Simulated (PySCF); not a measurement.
# C5H8FN: a tour of settings

Aim: see how C5H8FN (`FC[C@H]1C=NCC1`) answers to the choice of functional, basis, grid and SCF options.

Programs: PySCF 2.14.0, with density-fitted response routines of our own. Each step states its level of theory. These are calculated values for one molecule in the gas phase, unless marked as measured. Atoms count from 0, in the outputs and in this text.

### Step 1. The molecule as given

15 atoms, charge 0, multiplicity 1; geometry from: GFN2-xTB.

Bonds of the start (Å): F0–C1 1.37, C1–C2 1.53, C2–C3 1.51, C3–N4 1.26, N4–C5 1.44, C5–C6 1.55, C6–C2 1.54, C1–H7 1.10, C1–H8 1.10, C2–H9 1.09, C3–H10 1.08, C5–H11 1.09, C5–H12 1.09, C6–H13 1.09, C6–H14 1.09.

### Step 2. J couplings: B97-D/cc-pVDZ

What the job is given:

```
{"job": {"kind": "j", "xc": "B97-D", "basis": "cc-pVDZ"}, "charge": 0, "multiplicity": 1}
F      2.410267    -1.198363     0.214559
C      1.771512    -0.004637    -0.019950
C      0.397343     0.001382     0.644116
C     -0.277009     1.338704     0.441809
N     -1.327603     1.334582    -0.244905
C     -1.644743    -0.003662    -0.674578
C     -0.607127    -0.952851    -0.025752
H      1.689803     0.103080    -1.106697
H      2.416944     0.781696     0.386228
H      0.532211    -0.212616     1.708337
H      0.120191     2.254710     0.848746
H     -1.611910    -0.022038    -1.766867
H     -2.668993    -0.229385    -0.372664
H     -0.122400    -1.586107    -0.766172
H     -1.082898    -1.596506     0.711879
```

With the program's defaults for keys left out, this is: B97-D/cc-pVDZ indirect spin-spin coupling, non-relativistic, gas phase.

Started as:

```
> OMP_NUM_THREADS=1 python probes_run.py task.json out
```

The driver reads the jobs from task.json and runs them one after another.

What it wrote:

```text
coarse grid: 12544 points
cycle   1  E = -349.5886399475  dE =  7.650e-01  |g| = 6.517e-01  |ddm| = 7.471e+00
cycle   2  E = -349.4074121200  dE =  1.812e-01  |g| = 1.166e+00  |ddm| = 2.720e+00
cycle   3  E = -349.6641609706  dE = -2.567e-01  |g| = 2.346e-01  |ddm| = 1.672e+00
cycle   4  E = -349.6762823879  dE = -1.212e-02  |g| = 8.604e-02  |ddm| = 4.093e-01
cycle   5  E = -349.6778653044  dE = -1.583e-03  |g| = 2.422e-02  |ddm| = 1.283e-01
cycle   6  E = -349.6779844196  dE = -1.191e-04  |g| = 7.004e-03  |ddm| = 4.330e-02
cycle   7  E = -349.6779953467  dE = -1.093e-05  |g| = 1.499e-03  |ddm| = 1.077e-02
cycle   8  E = -349.6779958353  dE = -4.885e-07  |g| = 3.195e-04  |ddm| = 2.738e-03
final grid: 121616 points
cycle   9  E = -349.6844897889  dE = -4.447e-05  |g| = 1.251e-02  |ddm| = 6.970e-02
cycle  10  E = -349.6844291195  dE =  6.067e-05  |g| = 2.255e-02  |ddm| = 4.408e-02
cycle  11  E = -349.6845155604  dE = -8.644e-05  |g| = 1.182e-03  |ddm| = 2.864e-02
cycle  12  E = -349.6845158261  dE = -2.657e-07  |g| = 5.972e-04  |ddm| = 2.155e-03
cycle  13  E = -349.6845159009  dE = -7.483e-08  |g| = 1.632e-04  |ddm| = 8.691e-04
cycle  14  E = -349.6845159075  dE = -6.634e-09  |g| = 2.622e-05  |ddm| = 2.762e-04
cycle  15  E = -349.6845159077  dE = -1.592e-10  |g| = 5.760e-06  |ddm| = 4.545e-05
converged SCF energy = -349.6845159077

Indirect spin-spin couplings (Hz)
  i      j    bonds     total        FC       PSO       DSO        SD
  0 F    1 C    1   -194.507  -233.989    22.195     0.827    16.460
  0 F    2 C    2     20.311    19.615    -0.481     0.071     1.105
  0 F    3 C    3      9.752    10.453    -0.623    -0.234     0.157
  0 F    4 N    4     -0.991    -0.699    -1.074     0.116     0.666
  0 F    5 C    4      0.211     0.133     0.377    -0.187    -0.112
  0 F    6 C    3     -1.356    -0.834    -0.487     0.044    -0.079
  0 F    7 H    2     42.140    36.257     9.803    -0.945    -2.973
  0 F    8 H    2     40.260    34.659     9.615    -1.025    -2.988
  0 F    9 H    3      9.682     8.288     1.621     0.118    -0.346
  0 F   11 H    5      0.186     0.214     0.700    -0.603    -0.125
  0 F   12 H    5     -0.236    -0.123     0.966    -1.026    -0.054
  0 F   13 H    4      2.149     1.444     0.158     0.870    -0.323
  0 F   14 H    4     -0.322     0.045     0.142    -0.402    -0.108
  1 C    2 C    1     50.702    51.406    -0.997     0.293         -
  1 C    3 C    2     -0.962    -1.041     0.001     0.078         -
  1 C    4 N    3     -1.890    -1.710    -0.136     0.014    -0.059
  1 C    5 C    3     -0.351    -0.378     0.042    -0.015         -
  1 C    6 C    2     -1.347    -1.289    -0.102     0.044         -
  1 C    7 H    1    143.426   142.818    -0.530     1.138         -
  1 C    8 H    1    140.617   139.975    -0.454     1.096         -
  1 C    9 H    2     -5.093    -5.014    -0.125     0.046         -
  1 C   10 H    3      0.610     0.502     0.056     0.052         -
  1 C   11 H    4      2.070     2.081     0.025    -0.035         -
  1 C   12 H    4      2.153     2.245     0.230    -0.322         -
  1 C   13 H    3      5.717     5.674    -0.240     0.283         -
  1 C   14 H    3      3.887     3.999     0.170    -0.281         -
  2 C    3 C    1     46.834    47.960    -1.425     0.299         -
  2 C    4 N    2      2.070     1.456     0.611     0.005    -0.002
  2 C    5 C    2      5.532     5.725    -0.239     0.046         -
  2 C    6 C    1     56.070    56.364    -0.569     0.276         -
  2 C    7 H    2      1.578     1.670    -0.121     0.029         -
  2 C    8 H    2      1.104     1.179    -0.077     0.002         -
  2 C    9 H    1    137.830   136.218     0.383     1.230         -
  2 C   10 H    2     12.625    12.854    -0.049    -0.180         -
  2 C   11 H    3     -0.426    -0.306     0.113    -0.232         -
  2 C   12 H    3      1.069     1.190     0.189    -0.309         -
  2 C   13 H    2     -1.188    -1.223     0.008     0.026         -
  2 C   14 H    2     -0.635    -0.597    -0.052     0.014         -
  3 C    4 N    1    -12.947   -18.251     6.944    -0.083    -1.557
  3 C    5 C    2     -4.463    -4.158    -0.286    -0.018         -
  3 C    6 C    2      4.519     4.608    -0.133     0.044         -
  3 C    7 H    3      0.541     0.401    -0.015     0.155         -
  3 C    8 H    3      1.427     1.346    -0.118     0.200         -
  3 C    9 H    2     -4.092    -4.027    -0.109     0.044         -
  3 C   10 H    1    157.323   156.806    -0.561     1.079         -
  3 C   11 H    3      7.243     7.608     0.062    -0.427         -
  3 C   12 H    3      7.514     7.879     0.119    -0.483         -
  3 C   13 H    3      2.671     2.886     0.122    -0.337         -
  3 C   14 H    3      1.045     1.217     0.083    -0.255         -
  4 N    5 C    1     -1.926    -2.386     1.000    -0.098    -0.442
  4 N    6 C    2     -0.182    -0.395     0.197    -0.001     0.017
  4 N    9 H    3     -1.994    -2.225     0.033     0.171     0.027
  4 N   10 H    2     -8.731   -10.113     1.205     0.199    -0.023
  4 N   11 H    2      0.197     0.089     0.090     0.025    -0.006
  4 N   12 H    2     -0.454    -0.629     0.154     0.031    -0.010
  4 N   13 H    3     -0.242    -0.418     0.001     0.157     0.019
  4 N   14 H    3      0.110    -0.043    -0.008     0.132     0.030
  5 C    6 C    1     47.022    46.931    -0.152     0.243         -
  5 C    8 H    4     -0.219    -0.136     0.211    -0.294         -
  5 C    9 H    3      1.566     1.708     0.180    -0.321         -
  5 C   10 H    3     13.328    13.617     0.325    -0.614         -
  5 C   11 H    1    139.135   137.949     0.206     0.980         -
  5 C   12 H    1    141.949   140.796     0.188     0.964         -
  5 C   13 H    2      0.315     0.312     0.051    -0.047         -
  5 C   14 H    2     -0.457    -0.419     0.023    -0.061         -
  6 C    7 H    3      3.230     3.160    -0.086     0.156         -
  6 C    8 H    3      5.441     5.587     0.253    -0.399         -
  6 C    9 H    2     -0.215    -0.167    -0.005    -0.044         -
  6 C   10 H    3      1.525     1.673     0.340    -0.488         -
  6 C   11 H    2      1.202     1.240     0.063    -0.101         -
  6 C   12 H    2      1.558     1.590     0.079    -0.111         -
  6 C   13 H    1    137.185   135.660     0.515     1.010         -
  6 C   14 H    1    138.174   136.634     0.578     0.961         -
  7 H    8 H    2     -5.494    -5.042     1.481    -1.932         -
  7 H    9 H    3      6.471     7.400     1.734    -2.663         -
  7 H   11 H    5      0.434     0.167    -0.591     0.858         -
  7 H   12 H    5     -0.311     0.025     0.813    -1.149         -
  7 H   13 H    4      0.353    -0.214    -1.097     1.664         -
  7 H   14 H    4     -0.579    -0.139     1.066    -1.506         -
  8 H    9 H    3      1.932     1.855     0.240    -0.163         -
  8 H   10 H    4      0.804     0.387    -0.628     1.045         -
  8 H   11 H    5     -0.193     0.104     0.697    -0.994         -
  8 H   12 H    5     -0.505    -0.074     1.025    -1.455         -
  8 H   13 H    4     -0.533     0.012     1.090    -1.635         -
  9 H   10 H    3      0.633     0.706     0.442    -0.515         -
  9 H   11 H    4      2.557     3.192     1.376    -2.011         -
  9 H   12 H    4      0.508     0.861     0.788    -1.142         -
  9 H   13 H    3      1.230     1.787     1.144    -1.701         -
  9 H   14 H    3      6.026     5.706    -0.421     0.740         -
 10 H   11 H    4     -3.364    -2.644     1.294    -2.014         -
 10 H   12 H    4     -2.976    -2.244     1.324    -2.057         -
 10 H   13 H    4     -0.648    -0.004     1.327    -1.971         -
 10 H   14 H    4     -0.691    -0.101     1.192    -1.782         -
 11 H   12 H    2    -12.172   -11.760     1.659    -2.070         -
 11 H   13 H    3      5.339     5.061    -0.284     0.562         -
 11 H   14 H    3      3.408     4.122     1.414    -2.129         -
 12 H   13 H    3      1.494     2.065     1.183    -1.753         -
 12 H   14 H    3      5.884     5.634    -0.248     0.499         -
 13 H   14 H    2    -10.082    -9.768     1.623    -1.937         -
```

It took 21 s on 1 thread of Arm Neoverse V2, shared host; peak memory 0.47 GiB.

The basis is not made for couplings: without tight functions at the nuclei these values are rough.

Couplings of 1 Hz or more over one to four bonds, nine at most for each number (isotopes 13C, 19F, 1H, 15N):

```tsv
pair	bonds	J (Hz)	Fermi contact (Hz)	dihedral (°)
F0–C1	1	-194.5	-234.0	–
C3–H10	1	157.3	156.8	–
C1–H7	1	143.4	142.8	–
C5–H12	1	141.9	140.8	–
C1–H8	1	140.6	140.0	–
C5–H11	1	139.1	137.9	–
C6–H14	1	138.2	136.6	–
C2–H9	1	137.8	136.2	–
C6–H13	1	137.2	135.7	–
F0–H7	2	42.1	36.3	–
F0–H8	2	40.3	34.7	–
F0–C2	2	20.3	19.6	–
C2–H10	2	12.6	12.9	–
H11–H12	2	-12.2	-11.8	–
H13–H14	2	-10.1	-9.8	–
N4–H10	2	-8.7	-10.1	–
C2–C5	2	5.5	5.7	–
H7–H8	2	-5.5	-5.0	–
C5–H10	3	13.3	13.6	180
F0–C3	3	9.8	10.5	177
F0–H9	3	9.7	8.3	56
C3–H12	3	7.5	7.9	126
C3–H11	3	7.2	7.6	-118
H7–H9	3	6.5	7.4	174
H9–H14	3	6.0	5.7	6
H12–H14	3	5.9	5.6	-7
C1–H13	3	5.7	5.7	9
H10–H11	4	-3.4	-2.6	–
H10–H12	4	-3.0	-2.2	–
H9–H11	4	2.6	3.2	–
C1–H12	4	2.2	2.2	–
F0–H13	4	2.1	1.4	–
C1–H11	4	2.1	2.1	–
```

The spin-dipole term was solved for some atoms only; pairs without it lack that part.

Quadrupole couplings from the field gradients of the same density:

```tsv
atom	isotope	eQq/h (MHz)	η
N4	14N	-4.707	0.34
```

### Step 3. Nuclear shieldings: HF/def2-SVP

Settings changed since step 2:

```diff
@@ -1,2 +1,2 @@
-{"job": {"kind": "j", "xc": "B97-D", "basis": "cc-pVDZ"}, "charge": 0, "multiplicity": 1}
+{"job": {"kind": "nmr", "xc": "HF", "basis": "def2-SVP", "pop": true}, "charge": 0, "multiplicity": 1}
 F      2.410267    -1.198363     0.214559
```

Method: GIAO HF/def2-SVP NMR shielding, non-relativistic, gas phase.

What it wrote:

```text
final grid: 121616 points
cycle   1  E = -347.4631141513  dE =  1.601e+00  |g| = 6.901e-01  |ddm| = 3.820e+00
cycle   2  E = -347.5646576913  dE = -1.015e-01  |g| = 3.900e-01  |ddm| = 9.563e-01
cycle   3  E = -347.5938238424  dE = -2.917e-02  |g| = 8.068e-02  |ddm| = 4.029e-01
cycle   4  E = -347.5960581555  dE = -2.234e-03  |g| = 2.602e-02  |ddm| = 1.395e-01
cycle   5  E = -347.5962522091  dE = -1.941e-04  |g| = 6.595e-03  |ddm| = 4.153e-02
cycle   6  E = -347.5962802049  dE = -2.800e-05  |g| = 3.935e-03  |ddm| = 1.532e-02
cycle   7  E = -347.5962874944  dE = -7.290e-06  |g| = 1.266e-03  |ddm| = 8.252e-03
cycle   8  E = -347.5962886853  dE = -1.191e-06  |g| = 3.804e-04  |ddm| = 3.384e-03
cycle   9  E = -347.5962887852  dE = -9.987e-08  |g| = 9.254e-05  |ddm| = 1.061e-03
cycle  10  E = -347.5962887908  dE = -5.572e-09  |g| = 2.905e-05  |ddm| = 2.654e-04
cycle  11  E = -347.5962887912  dE = -4.687e-10  |g| = 8.030e-06  |ddm| = 8.174e-05
converged SCF energy = -347.5962887912

GIAO shielding tensors (ppm)
atom      isotropic    diamagn.    paramagn.     s11        s22        s33       span
  0 F      457.112     470.766     -13.654    421.903    460.168    489.266     67.363
  1 C      124.240     239.359    -115.119     94.751    111.970    165.998     71.247
  2 C      155.895     248.233     -92.338    130.549    155.517    181.618     51.069
  3 C       40.371     253.659    -213.289    -74.517     66.652    128.978    203.495
  4 N     -108.071     324.833    -432.903   -480.388   -100.225    256.401    736.789
  5 C      146.068     241.281     -95.213    107.192    145.906    185.106     77.914
  6 C      178.418     244.942     -66.524    158.842    179.884    196.527     37.685
  7 H       28.577      30.321      -1.744     24.622     29.497     31.612      6.990
  8 H       27.946      29.556      -1.610     23.322     28.601     31.915      8.593
  9 H       29.507      32.385      -2.878     25.931     27.698     34.893      8.962
 10 H       25.414      31.523      -6.109     23.547     25.644     27.051      3.504
 11 H       28.509      29.937      -1.428     24.508     27.275     33.744      9.236
 12 H       28.375      29.438      -1.063     24.044     27.109     33.972      9.928
 13 H       30.576      31.836      -1.259     25.627     29.840     36.263     10.636
 14 H       30.486      31.371      -0.885     25.199     28.508     37.753     12.554
```

Run time: 5 s. Hardware: 1 thread of Arm Neoverse V2, shared host; peak memory 0.67 GiB.

The references, computed at this level on geometries of the same kind, shield at (ppm): ¹H TMS 32.33, ¹³C TMS 201.9, ¹⁹F CFCl3 275.8, ¹⁵N NH3 273.5. Their shielding less the atom's gives the shift. The references are single molecules in the gas phase, so shifts against H2O, NH3, PH3, H3PO4 or CFCl3 are not on the usual liquid scales and can be off by tens of ppm.

```tsv
atoms	environment	σ (ppm)	δ (ppm)
C3	C=N carbon	40.4	161.5
C1	sp3 CH2 bonded to F	124.2	77.7
C5	sp3 CH2 bonded to N	146.1	55.9
C2	sp3 CH in a ring	155.9	46.0
C6	sp3 CH2 in a ring	178.4	23.5
H10	hydrogen on a C=N carbon	25.41	6.92
H8	hydrogen on an sp3 CH2 bonded to F	27.95	4.39
H12	hydrogen on an sp3 CH2 bonded to N	28.37	3.96
H11	hydrogen on an sp3 CH2 bonded to N	28.51	3.83
H7	hydrogen on an sp3 CH2 bonded to F	28.58	3.76
H9	hydrogen on an sp3 CH in a ring	29.51	2.83
H14	hydrogen on an sp3 CH2 in a ring	30.49	1.85
H13	hydrogen on an sp3 CH2 in a ring	30.58	1.76
F0	fluorine on an sp3 carbon	457.1	-181.3
N4	imine nitrogen	-108.1	381.6
```

The run also stored atomic charges by several schemes (e):

```tsv
atoms	Mulliken	IAO	Hirshfeld	ESP fit
F0	-0.40	-0.37	-0.17	-0.28
C1	0.46	0.13	0.05	0.00
C2	-0.30	-0.14	-0.04	0.40
C3	0.10	0.04	0.05	0.17
N4	-0.35	-0.30	-0.21	-0.59
C5	0.18	-0.10	-0.01	0.31
C6	-0.04	-0.24	-0.07	-0.32
```

Mayer bond orders: F0–C1 0.84, C1–C2 0.99, C2–C3 0.95, C3–N4 2.01, N4–C5 0.96, C5–C6 1.01, C6–C2 0.99.

Ring of atoms C2, C3, N4, C5, C6: NICS(0) -1.9, NICS(1) -3.9, NICS(1)zz -5.4 ppm (means of both faces). The ring holds saturated atoms, so no π current runs round it: these values come from its σ bonds, any local π bonds and neighbouring rings, and say nothing of aromaticity.

(Part 1 of 3 ends here.)
